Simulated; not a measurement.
# RbOs2: candidate structures

2 trial structures of RbOs2 are relaxed, then compared.

Program: an electronic-structure code. Level of theory: DFT PBE, scalar-relativistic, plane waves, PAW. These are calculated values, not measurements.

### 1 The starting structure

The structure is cubic, space group Fd-3m (No. 227). Conventional cell: a = 8.174 Å, b = 8.174 Å, c = 8.174 Å, α = 90.00°, β = 90.00°, γ = 90.00°. Rb (site symmetry -43m) has 12 Os at 3.39 Å and 4 Rb at 3.54 Å as nearest neighbours. Around Os (site symmetry -3m) lie 6 Os at 2.89 Å.

Structure file:

```
CELL_PARAMETERS angstrom
0.00000 4.08679 4.08679
4.08679 0.00000 4.08679
4.08679 4.08679 0.00000
ATOMIC_POSITIONS crystal
Rb 0.00000 0.00000 0.00000
Rb 0.25000 0.25000 0.25000
Os 0.62500 0.62500 0.62500
Os 0.12500 0.62500 0.62500
Os 0.62500 0.62500 0.12500
Os 0.62500 0.12500 0.62500
```

This is candidate A: cubic Laves (C15) type (Fd-3m, No. 227).

### 2 A first look at the start (candidate A)

The input, input.yaml:

```yaml
crystal:
  lattice:
    - [0.0, 4.0867850817, 4.0867850817]
    - [4.0867850817, 0.0, 4.0867850817]
    - [4.0867850817, 4.0867850817, 0.0]
  atoms:
    - { symbol: Rb, position: [0.0, 0.0, 0.0] }
    - { symbol: Rb, position: [0.25, 0.25, 0.25] }
    - { symbol: Os, position: [0.625, 0.625, 0.625] }
    - { symbol: Os, position: [0.125, 0.625, 0.625] }
    - { symbol: Os, position: [0.625, 0.625, 0.125] }
    - { symbol: Os, position: [0.625, 0.125, 0.625] }
basis:
  ecutwfc: 420
kpoints:
  mp_grid: { grid: [4, 4, 4] }
hamiltonian:
  xc: pbe
scf:
  occupations: { method: gaussian, width: 0.1 }
  lower_state_search: "off"
output:
  forces: true
  stress: true
  eigenvalues: true
```

Launch:

```console
$ dft run input.yaml --threads 1 --pin off --max-ram 2560MiB --backend cpu --events-out ev --progress --plain --runs-dir out
```

Standard output, cut to the lines that bear on the results:

```text
Warning: RAYON_NUM_THREADS=1 ignored (pool sized by the plan → 1); use --threads N
[...]
Pseudopotentials: kind: paw
Pseudopotential: Rb, paw, valence charge 9, recommended cutoff 420 eV (normal), Rb.paw
Pseudopotential: Os, paw, valence charge 16, recommended cutoff 420 eV (normal), Os.paw
Functional definition: PBE
[...]
Crystal: 6 atoms, lattice volume = 136.513 Å³
Basis set: ecut = 420 eV, 2685 PW (Γ), exchange–correlation on 80×80×80 points (8 copies of the dense FFT grid, shifted against one another)
Bands: 50, of which v1, the nominal top of the filled ones, is band 41 counted from 1 (40 counted from 0)
Symmetry: 48 space group operations
Space group: Fd-3m (ITA 227), of the structure as read, at distance tolerance 5.1e-5 Å
[...]
SCF converged after 7 iterations
Free energy (F): -52062.446761 eV
[...]
E sigma→0 (E₀):  -52062.407823 eV
Entropy (-TS):   -0.077876 eV (-12.979 meV/atom)
Fermi energy:    12.816526 eV
[...]
--- Forces (eV/Å), atoms counted from 1 ---
  atom   1  Rb    -0.00000000     0.00000000     0.00000000
  atom   2  Rb    -0.00000000     0.00000000     0.00000000
  atom   3  Os     0.00000000    -0.00000000    -0.00000000
  atom   4  Os     0.00000000     0.00000000     0.00000000
  atom   5  Os     0.00000000    -0.00000000    -0.00000000
  atom   6  Os     0.00000000    -0.00000000    -0.00000000
[...]
--- Stress (GPa, compression-positive) ---
      -11.644614       0.000000      -0.000000
        0.000000     -11.644614      -0.000000
       -0.000000      -0.000000     -11.644614
  P = ⅓ Tr σ = -11.6446 GPa (-116.446 kbar)
--- Band table (eV; the first three rows and the last of 8) ---
[...]
```

It took 3.4 s on 1 thread of Arm Neoverse V1, shared host; peak memory 0.37 GiB.

The probe gives pressure -11.6 GPa, largest force 0.00 eV/Å, gap on this mesh none (metal). With stress or forces this large, a rough relaxation on a coarse mesh goes ahead of the careful one.

### 3 Coarse relaxation (candidate A)

Changes to input.yaml since step 2:

```diff
@@ -25 +25,6 @@
   eigenvalues: true
+relax:
+  adjacent_minimum: "off"
+  f_tol: 0.04
+  max_steps: 70
+  cell: { stress_tol: 0.4 }
```

Launch:

```console
$ dft run input.yaml --threads 1 --pin off --max-ram 2560MiB --backend cpu --events-out ev --progress --plain --runs-dir out
```

Standard output:

```text
Warning: RAYON_NUM_THREADS=1 ignored (pool sized by the plan → 1); use --threads N
Engine: dft, aarch64-unknown-linux-gnu
[... 4 set-up lines as earlier in the session ...]
  parameter kappa = 0.804
  parameter beta = 0.06672455060314922
  exchange = pbe_x(kappa = kappa, mu = beta*pi^2/3)
  correlation = pbe_c(beta = beta)
Crystal: 6 atoms, lattice volume = 136.513 Å³
Basis set: ecut = 420 eV, 2685 PW (Γ), exchange–correlation on 80×80×80 points (8 copies of the dense FFT grid, shifted against one another)
Bands: 50, of which v1, the nominal top of the filled ones, is band 41 counted from 1 (40 counted from 0)
[... 2 set-up lines as earlier in the session ...]
k-points: 8 of 64
Non-local potential: Rb, projectors of the file, l = 0: 3, l = 1: 2, l = 2: 2
Non-local potential: Os, projectors of the file, l = 0: 3, l = 1: 2, l = 2: 2, l = 3: 1
PAW form: soft (Blöchl's): semilocal exchange-correlation on the pseudo side does not see the compensation charge
PAW one-centre angular grid: Rb, 110 points (default); XC on 64 Gauss nodes
PAW one-centre angular grid: Os, 590 points (default); XC on 64 Gauss nodes
Initial density: superposition of atomic densities (neutral atoms: chi_scale 0, normalization atom), corrected by the library's trained network
Initial wavefunctions: pseudopotential atomic-orbital guess
Functional: x = pbe(κ = 0.804, μ = 0.2195149727645171), c = pbe(β = 0.06672455060314922)
SCF iter   1: F=—  HF=-52062.457954 eV  |F-HF|=—  |Δ(HF+E_count)|=         —  Δρ=8.00e-3  dr2=5.46e-2  ethr=1.77e-3  ⟨swp⟩=5.8  Hψ=1443  notcnv=0
preconditioner: auto → Kerker (q_TF=auto, 2.506 Å⁻¹)  [metal: Δε(μ)=0.067 eV  Ē_g=5.931 eV  σ=0.100 eV  W_gap=0.36  n_scr=26 (ndim 8)  ℏωp=21.6 eV  f_vac=0.000  D(μ)=14.68/eV (n_scr^D=180)]
SCF iter   2: F=—  HF=-52062.451870 eV  |F-HF|=—  |Δ(HF+E_count)|=   6.08e-3  Δρ=4.38e-3  dr2=2.35e-2  ethr=6.66e-5  ⟨swp⟩=1.1  Hψ=465  notcnv=0
SCF iter   3: F=—  HF=-52062.447289 eV  |F-HF|=—  |Δ(HF+E_count)|=   4.58e-3  Δρ=8.17e-4  dr2=2.05e-3  ethr=2.86e-5  ⟨swp⟩=2.0  Hψ=482  notcnv=0
SCF iter   4: F=—  HF=-52062.446860 eV  |F-HF|=—  |Δ(HF+E_count)|=   4.29e-4  Δρ=3.93e-4  dr2=4.68e-4  ethr=2.50e-6  ⟨swp⟩=2.1  Hψ=527  notcnv=0
SCF iter   5: F=—  HF=-52062.446748 eV  |F-HF|=—  |Δ(HF+E_count)|=   1.12e-4  Δρ=9.91e-5  dr2=2.66e-5  ethr=5.71e-7  ⟨swp⟩=2.0  Hψ=514  notcnv=0
SCF iter   6: F=—  HF=-52062.446761 eV  |F-HF|=—  |Δ(HF+E_count)|=   1.30e-5  Δρ=2.56e-5  dr2=7.87e-7  ethr=3.24e-8  ⟨swp⟩=2.0  Hψ=568  notcnv=0
SCF iter   7: F=-52062.446761 eV  HF=-52062.446761 eV  |F-HF|=3.35e-10  |Δ(HF+E_count)|=   1.51e-7  Δρ=6.36e-6  dr2=5.19e-8  ethr=1.22e-10  ⟨swp⟩=9.4  Hψ=1687  notcnv=0
SCF 1 converged in 7 iterations: F = -52062.446761 eV  dr2 = 5.19e-8
relax step   1: F+E_penalty+E_count = -52062.44676085 eV  Δ(F+E_penalty+E_count) = +0.000e0 eV  max|allowed force component| = 8.866e-18 eV/Å  Δτ_max = 0.0000 Å  P = -11.645 GPa  Ω = 136.513 Å³  (7 SCF iters, dr2 threshold 1.00e-7 eV, accepted)
Crystal: 6 atoms, lattice volume = 117.506 Å³
Basis set: ecut = 420 eV, 2277 PW (Γ), exchange–correlation on 80×80×80 points (8 copies of the dense FFT grid, shifted against one another)
Initial density: handed on by an earlier stage of this run
Initial wavefunctions: those handed on with the density
iter 1 solved again at ethr=9.52e-5 eV; its pass at ethr=3.10e-3 eV (dr2=7.81e-2 eV) is discarded
SCF iter   1: F=—  HF=-52063.088772 eV  |F-HF|=—  |Δ(HF+E_count)|=         —  Δρ=7.41e-3  dr2=7.96e-2  ethr=9.52e-5  ⟨swp⟩=1.1  Hψ=1997  notcnv=0
preconditioner: auto → Resta (q_TF=auto, 2.570 Å⁻¹)  ε∞=13.6  [insulator: Δε(μ)=0.106 eV  Ē_g=6.542 eV  σ=0.100 eV  W_gap=0.55  n_scr=26 (ndim 8)  ℏωp=23.2 eV  f_vac=0.000  D(μ)=11.96/eV (n_scr^D=168)  ε∞_Penn≈13.6]
SCF iter   2: F=—  HF=-52063.075614 eV  |F-HF|=—  |Δ(HF+E_count)|=   1.32e-2  Δρ=3.66e-3  dr2=2.01e-2  ethr=9.52e-5  ⟨swp⟩=1.8  Hψ=422  notcnv=0
SCF iter   3: F=—  HF=-52063.071900 eV  |F-HF|=—  |Δ(HF+E_count)|=   3.71e-3  Δρ=5.12e-4  dr2=4.84e-4  ethr=2.45e-5  ⟨swp⟩=2.0  Hψ=510  notcnv=0
SCF iter   4: F=—  HF=-52063.071790 eV  |F-HF|=—  |Δ(HF+E_count)|=   1.10e-4  Δρ=1.24e-4  dr2=4.42e-5  ethr=5.91e-7  ⟨swp⟩=2.0  Hψ=521  notcnv=0
SCF iter   5: F=—  HF=-52063.071781 eV  |F-HF|=—  |Δ(HF+E_count)|=   8.95e-6  Δρ=5.17e-5  dr2=2.87e-6  ethr=5.39e-8  ⟨swp⟩=2.0  Hψ=518  notcnv=0
SCF iter   6: F=-52063.071781 eV  HF=-52063.071781 eV  |F-HF|=5.11e-9  |Δ(HF+E_count)|=   2.59e-7  Δρ=1.44e-5  dr2=1.28e-7  ethr=7.32e-10  ⟨swp⟩=6.8  Hψ=1594  notcnv=0
SCF 2 converged in 6 iterations: F = -52063.071781 eV  dr2 = 1.28e-7
relax step   2: F+E_penalty+E_count = -52063.07178075 eV  Δ(F+E_penalty+E_count) = -6.250e-1 eV  max|allowed force component| = 1.446e-17 eV/Å  Δτ_max = 0.0000 Å  P = +3.484 GPa  Ω = 117.506 Å³  energy of the carried Pulay correction = +3.347e-3 eV  (6 SCF iters, dr2 threshold 6.00e-7 eV, accepted)
Crystal: 6 atoms, lattice volume = 121.397 Å³
Basis set: ecut = 420 eV, 2421 PW (Γ), exchange–correlation on 80×80×80 points (8 copies of the dense FFT grid, shifted against one another)
iter 1 solved again at ethr=2.43e-6 eV; its pass at ethr=3.10e-3 eV (dr2=2.00e-3 eV) is discarded
SCF iter   1: F=—  HF=-52063.101911 eV  |F-HF|=—  |Δ(HF+E_count)|=         —  Δρ=1.35e-3  dr2=2.31e-3  ethr=2.43e-6  ⟨swp⟩=2.1  Hψ=1804  notcnv=0
preconditioner: auto → Resta (q_TF=auto, 2.556 Å⁻¹)  ε∞=13.9  [insulator: Δε(μ)=0.106 eV  Ē_g=6.362 eV  σ=0.100 eV  W_gap=0.55  n_scr=26 (ndim 8)  ℏωp=22.9 eV  f_vac=0.000  D(μ)=13.50/eV (n_scr^D=168)  ε∞_Penn≈13.9]
SCF iter   2: F=—  HF=-52063.101598 eV  |F-HF|=—  |Δ(HF+E_count)|=   3.13e-4  Δρ=7.05e-4  dr2=6.22e-4  ethr=2.43e-6  ⟨swp⟩=1.6  Hψ=406  notcnv=0
SCF iter   3: F=—  HF=-52063.101513 eV  |F-HF|=—  |Δ(HF+E_count)|=   8.55e-5  Δρ=9.02e-5  dr2=9.89e-6  ethr=7.59e-7  ⟨swp⟩=2.0  Hψ=516  notcnv=0
SCF iter   4: F=—  HF=-52063.101523 eV  |F-HF|=—  |Δ(HF+E_count)|=   9.98e-6  Δρ=2.37e-5  dr2=1.36e-6  ethr=1.21e-8  ⟨swp⟩=2.9  Hψ=774  notcnv=0
iter 5 did not close the SCF: its close was put off for the readings that it lacked (scf_convergence_deferred on its scf_iter line)
SCF iter   5: F=-52063.101522 eV  HF=-52063.101522 eV  |F-HF|=7.44e-8  |Δ(HF+E_count)|=   2.47e-7  Δρ=1.12e-5  dr2=1.65e-7  ethr=1.66e-9  ⟨swp⟩=2.0  Hψ=497  notcnv=0
SCF iter   6: F=-52063.101522 eV  HF=-52063.101522 eV  |F-HF|=1.64e-9  |Δ(HF+E_count)|=   3.23e-8  Δρ=3.04e-6  dr2=1.02e-8  ethr=2.02e-10  ⟨swp⟩=2.2  Hψ=1234  notcnv=0
SCF 3 converged in 6 iterations: F = -52063.101522 eV  dr2 = 1.02e-8
relax step   3: F+E_penalty+E_count = -52063.10152236 eV  Δ(F+E_penalty+E_count) = -2.974e-2 eV  max|allowed force component| = 1.349e-17 eV/Å  Δτ_max = 0.0000 Å  P = -0.841 GPa  Ω = 121.397 Å³  energy of the carried Pulay correction = +2.622e-3 eV  (6 SCF iters, dr2 threshold 6.00e-7 eV, accepted)
Crystal: 6 atoms, lattice volume = 120.620 Å³
Basis set: ecut = 420 eV, 2397 PW (Γ), exchange–correlation on 80×80×80 points (8 copies of the dense FFT grid, shifted against one another)
iter 1 solved again at ethr=5.56e-8 eV; its pass at ethr=3.10e-3 eV (dr2=4.56e-5 eV) is discarded
SCF iter   1: F=—  HF=-52063.103839 eV  |F-HF|=—  |Δ(HF+E_count)|=         —  Δρ=2.82e-4  dr2=1.06e-4  ethr=5.56e-8  ⟨swp⟩=3.0  Hψ=1750  notcnv=0
eigensolver tolerance schedule calibrated: the retry pair's looser diagonalisation under-reported the residual by θ = 0.57 (0.12/decade); ethr = c·dr2/N_el runs at the constant in force after the calibration composes with the one it found (an armed cap, an earlier calibration), c = 6.9e-2
preconditioner: auto → Resta (q_TF=auto, 2.558 Å⁻¹)  ε∞=13.9  [insulator: Δε(μ)=0.106 eV  Ē_g=6.395 eV  σ=0.100 eV  W_gap=0.55  n_scr=26 (ndim 8)  ℏωp=22.9 eV  f_vac=0.000  D(μ)=13.19/eV (n_scr^D=168)  ε∞_Penn≈13.9]
SCF iter   2: F=—  HF=-52063.103820 eV  |F-HF|=—  |Δ(HF+E_count)|=   1.91e-5  Δρ=1.44e-4  dr2=2.70e-5  ethr=5.56e-8  ⟨swp⟩=2.0  Hψ=514  notcnv=0
SCF iter   3: F=—  HF=-52063.103816 eV  |F-HF|=—  |Δ(HF+E_count)|=   4.03e-6  Δρ=1.94e-5  dr2=6.38e-7  ethr=2.28e-8  ⟨swp⟩=2.0  Hψ=517  notcnv=0
iter 4 did not close the SCF: its close was put off for the readings that it lacked (scf_convergence_deferred on its scf_iter line)
SCF iter   4: F=-52063.103816 eV  HF=-52063.103816 eV  |F-HF|=3.26e-8  |Δ(HF+E_count)|=   1.17e-7  Δρ=4.91e-6  dr2=5.63e-8  ethr=5.40e-10  ⟨swp⟩=2.0  Hψ=516  notcnv=0
iter 5 did not close the SCF: its close was put off for the readings that it lacked (scf_convergence_deferred on its scf_iter line)
SCF iter   5: F=-52063.103816 eV  HF=-52063.103816 eV  |F-HF|=2.58e-9  |Δ(HF+E_count)|=   9.55e-9  Δρ=2.29e-6  dr2=5.70e-9  ethr=4.77e-11  ⟨swp⟩=2.0  Hψ=527  notcnv=0
SCF iter   6: F=-52063.103816 eV  HF=-52063.103816 eV  |F-HF|=2.18e-11  |Δ(HF+E_count)|=   1.09e-9  Δρ=6.17e-7  dr2=3.73e-10  ethr=4.83e-12  ⟨swp⟩=1.0  Hψ=1050  notcnv=0
SCF 4 converged in 6 iterations: F = -52063.103816 eV  dr2 = 3.73e-10
relax step   4: F+E_penalty+E_count = -52063.10381621 eV  Δ(F+E_penalty+E_count) = -2.294e-3 eV  max|allowed force component| = 1.947e-17 eV/Å  Δτ_max = 0.0000 Å  P = -0.040 GPa  Ω = 120.620 Å³  energy of the carried Pulay correction = +2.765e-3 eV  (6 SCF iters, dr2 threshold 6.00e-7 eV, accepted)
Initial wavefunctions: pseudopotential atomic-orbital guess (no wavefunctions were taken with the density)
iter 1 solved again at ethr=2.37e-7 eV; its pass at ethr=3.10e-3 eV (dr2=1.94e-4 eV) is discarded
SCF iter   1: F=—  HF=-52063.100062 eV  |F-HF|=—  |Δ(HF+E_count)|=         —  Δρ=2.53e-4  dr2=1.10e-5  ethr=2.37e-7  ⟨swp⟩=3.6  Hψ=2466  notcnv=0
preconditioner: auto → Resta (q_TF=auto, 2.558 Å⁻¹)  ε∞=13.9  [insulator: Δε(μ)=0.106 eV  Ē_g=6.394 eV  σ=0.100 eV  W_gap=0.55  n_scr=26 (ndim 8)  ℏωp=22.9 eV  f_vac=0.000  D(μ)=13.23/eV (n_scr^D=168)  ε∞_Penn≈13.9]
SCF iter   2: F=—  HF=-52063.100061 eV  |F-HF|=—  |Δ(HF+E_count)|=   8.66e-7  Δρ=1.31e-4  dr2=2.83e-6  ethr=1.34e-8  ⟨swp⟩=2.6  Hψ=725  notcnv=0
SCF iter   3: F=—  HF=-52063.100065 eV  |F-HF|=—  |Δ(HF+E_count)|=   3.53e-6  Δρ=5.21e-6  dr2=9.72e-9  ethr=3.45e-9  ⟨swp⟩=2.0  Hψ=528  notcnv=0
iter 4 did not close the SCF: its close was put off for the readings that it lacked (scf_convergence_deferred on its scf_iter line)
SCF iter   4: F=-52063.100065 eV  HF=-52063.100065 eV  |F-HF|=9.60e-10  |Δ(HF+E_count)|=   3.09e-9  Δρ=1.24e-6  dr2=1.67e-9  ethr=1.19e-11  ⟨swp⟩=2.0  Hψ=541  notcnv=0
iter 5 did not close the SCF: its close was put off for the readings that it lacked (scf_convergence_deferred on its scf_iter line)
SCF iter   5: F=-52063.100065 eV  HF=-52063.100065 eV  |F-HF|=5.82e-11  |Δ(HF+E_count)|=  1.89e-10  Δρ=3.94e-7  dr2=1.02e-10  ethr=2.04e-12  ⟨swp⟩=2.0  Hψ=512  notcnv=0
SCF iter   6: F=-52063.100065 eV  HF=-52063.100065 eV  |F-HF|=7.28e-12  |Δ(HF+E_count)|=  3.64e-11  Δρ=8.02e-8  dr2=1.32e-11  ethr=1.00e-12  ⟨swp⟩=2.1  Hψ=954  notcnv=0
SCF 5 converged in 6 iterations: F = -52063.100065 eV  dr2 = 1.32e-11
relax step   5: F+E_penalty+E_count = -52063.10006478 eV  Δ(F+E_penalty+E_count) = +3.751e-3 eV  max|allowed force component| = 2.833e-17 eV/Å  Δτ_max = 0.0000 Å  P = -0.023 GPa  Ω = 120.620 Å³  stress off target by 2.25e-2 GPa  SCF on the basis re-selected at this cell (its energy is not comparable with the rows above)  (6 SCF iters)
basis re-selected at this cell: Δ(F+E_penalty+E_count) = +3.751e-3 eV, ΔP = +0.018 GPa vs the last step (what re-selecting the basis moved, of the pressure what is left beyond the Pulay correction that the steps carried, after the strain that the cell walked since its last selection, with what the two solves' SCF thresholds leave and, on support functions, any second-order correction that the steps lacked; it is no measure of the basis error at this ecutwfc). This SCF's stress stands 2.25e-2 GPa from its target on what of the cell is left free (relax.cell.stress_tol is 4.00e-1 GPa) and its largest allowed force component is 2.83e-17 eV/Å (relax.f_tol is 4.00e-2 eV/Å): within both
SCF converged after 6 iterations
Free energy (F): -52063.100065 eV
Harris-Foulkes:  -52063.100065 eV  (|F-HF|=7.28e-12)
Internal energy: -52063.033890 eV  (E = F + TS)
E sigma→0 (E₀):  -52063.066977 eV
Entropy (-TS):   -0.066175 eV (-11.029 meV/atom)
Fermi energy:    15.146001 eV
--- Per-component energies (eV) ---
  E_band       = -831.518054
  E_kinetic    = 2632.827688
  E_local      = -6339.153924  (includes V_loc(G=0)·N_el)
  E_nonlocal   = 342.992954
  E_hartree    = 2422.711086
  E_xc         = -1323.030790
  E_vxc        = -1403.292949  (∫ρ·V_xc dr)
  E_paw        = -41282.159557  (= ΣΔE_a)
  E_vpaw       = -910.313608  (= ΣTr[D̂ρ^β])
  E_aug_tail   = -0.000278  (compensation charges beyond the density's cutoff)
  E_ewald      = -8517.221068
  E_smearing   = -0.066175  (= −TS)
  E_closure    = -0.000000  (closes the sum)
  Σ components = -52063.100065   (vs F -52063.100065, Δ=0.00e0)
--- Forces (eV/Å), atoms counted from 1 ---
  atom   1  Rb     0.00000000    -0.00000000    -0.00000000
  atom   2  Rb    -0.00000000     0.00000000     0.00000000
  atom   3  Os     0.00000000     0.00000000    -0.00000000
  atom   4  Os     0.00000000    -0.00000000     0.00000000
  atom   5  Os     0.00000000    -0.00000000    -0.00000000
  atom   6  Os     0.00000000    -0.00000000    -0.00000000
  max |Σ_I F_I| component: 6.94e-18 eV/Å
--- Stress (GPa, compression-positive) ---
       -0.022528      -0.000000       0.000000
        0.000000      -0.022528      -0.000000
        0.000000      -0.000000      -0.022528
  P = ⅓ Tr σ = -0.0225 GPa (-0.225 kbar)
--- Band table (eV; the first three rows and the last of 8) ---
  k-point 0: bands = ["-70.6163", "-70.5685", "-70.5685", "-70.5685", "-30.6069", "-30.1750", "-30.1750", "-30.1750", "-30.0070", "-30.0070", "-29.8031", "-29.8031", "-29.8031", "-29.7676", "-29.7676", "-29.7676", "-10.7516", "-10.3975", "4.4745", "4.4745", "4.4745", "5.3132", "5.3132", "5.3132", "7.5418", "10.5233", "10.5233", "10.5233", "10.9474", "11.8930", "11.8930", "13.0959", "13.0959", "13.0959", "15.2971", "15.2971", "15.2971", "15.3981", "15.3981", "15.3981", "15.5656", "15.5656", "16.5127", "17.3143", "17.3143", "17.7719", "17.7719", "17.7719", "18.0709", "18.0709"]
  k-point 1: bands = ["-70.6113", "-70.5735", "-70.5685", "-70.5685", "-30.5469", "-30.1688", "-30.1507", "-30.1507", "-29.9898", "-29.9898", "-29.8752", "-29.8281", "-29.8281", "-29.7858", "-29.7858", "-29.7676", "-10.7111", "-10.4360", "4.4190", "4.4644", "4.4644", "5.2020", "5.3450", "5.3450", "8.2031", "10.7680", "10.8679", "10.8679", "11.6030", "12.1485", "12.1485", "12.7195", "13.0887", "13.0887", "14.2621", "14.7459", "14.7459", "15.0045", "15.0045", "15.0712", "15.3469", "15.4611", "15.4611", "16.0545", "16.0545", "17.5000", "18.0706", "18.3660", "18.3660", "19.4324"]
  k-point 2: bands = ["-70.6043", "-70.5805", "-70.5685", "-70.5685", "-30.4742", "-30.1524", "-30.1266", "-30.1266", "-29.9704", "-29.9286", "-29.9286", "-29.9107", "-29.9107", "-29.7902", "-29.7902", "-29.7676", "-10.6558", "-10.4891", "4.1894", "4.4573", "4.4573", "5.3731", "5.3731", "5.3957", "8.9505", "11.2051", "11.2051", "11.5199", "11.8544", "12.4505", "13.0151", "13.0151", "13.2456", "13.2587", "13.2587", "13.3975", "13.5369", "13.5369", "14.2158", "14.2158", "15.2969", "15.3433", "15.3433", "15.7574", "15.7574", "17.7651", "18.0702", "18.9305", "18.9305", "20.1529"]
  k-point 7: bands = ["-70.5924", "-70.5924", "-70.5685", "-70.5685", "-30.3262", "-30.3262", "-30.0642", "-30.0642", "-29.9698", "-29.9698", "-29.9255", "-29.9255", "-29.8362", "-29.8362", "-29.8197", "-29.8197", "-10.5716", "-10.5716", "4.2065", "4.2065", "4.8838", "4.8838", "5.5437", "5.5437", "10.1890", "10.1890", "11.7632", "11.7632", "12.5042", "12.5042", "12.5524", "12.5524", "13.2608", "13.2608", "13.3557", "13.3557", "13.8385", "13.8385", "14.0061", "14.0061", "15.0432", "15.0432", "15.0878", "15.0878", "15.9942", "15.9942", "17.5520", "17.5520", "20.6621", "20.6621"]
--- Relaxed structure (4 steps of the walk, 4 accepted, 1 SCFs on fresh bases) ---
  F+E_penalty+E_count = -52063.10006478 eV   max|allowed force component| = 2.833e-17 eV/Å   (the final SCF, on the basis selected at the relaxed cell)
  cell:  # Å, volume = 120.6197 Å³
    - [8.025210951810555e-34, 3.9215954059193003, 3.9215954059193003]
    - [3.9215954059193003, 1.0827665569903117e-34, 3.9215954059193003]
    - [3.9215954059193003, 3.9215954059193003, -2.1018409635694324e-34]
  atoms:
    - { symbol: Rb, position: [2.9438281212995245e-35, -4.119927596545123e-35, -8.452575793830318e-36] }
    - { symbol: Rb, position: [0.24999999999999997, 0.24999999999999997, 0.24999999999999997] }
    - { symbol: Os, position: [0.6249999999999999, 0.6249999999999999, 0.6249999999999999] }
    - { symbol: Os, position: [0.1250000000000001, 0.6249999999999999, 0.6249999999999999] }
    - { symbol: Os, position: [0.6249999999999999, 0.6249999999999999, 0.1250000000000001] }
    - { symbol: Os, position: [0.6249999999999999, 0.1250000000000001, 0.6249999999999999] }
```

Wall time 18 s (1 thread of Arm Neoverse V1, shared host); peak memory 0.39 GiB.

The steps of the relaxation:

```
step  energy from step 1 (eV/cell)  largest force component (eV/Å)  pressure (GPa)  volume (Å³)
   1                        0.0000                          0.0000          -11.64       136.51
   2                       -0.6250                          0.0000            3.48       117.51
   3                       -0.6548                          0.0000           -0.84       121.40
   4                       -0.6571                          0.0000           -0.04       120.62
   5                       -0.6533                          0.0000           -0.02       120.62
```

Step 1 is the start. Step 5 repeats the geometry before it on a plane-wave basis chosen anew for that cell, so its energy need not be comparable with the rows above.

Lengths and angles in the start's conventional setting:

|  | before | after | change |
| --- | --- | --- | --- |
| a (Å) | 8.174 | 7.843 | -4.0 % |
| b (Å) | 8.174 | 7.843 | -4.0 % |
| c (Å) | 8.174 | 7.843 | -4.0 % |
| volume (Å³/atom) | 22.75 | 20.10 | -11.6 % |
| shortest distance (Å) | 2.890 | 2.773 | -4.0 % |
| space group (0.01 Å) | Fd-3m | Fd-3m | same |

The run keeps the 48 symmetry operations of the start, so it could not have lowered the symmetry.

(Part 1 of 3 ends here.)
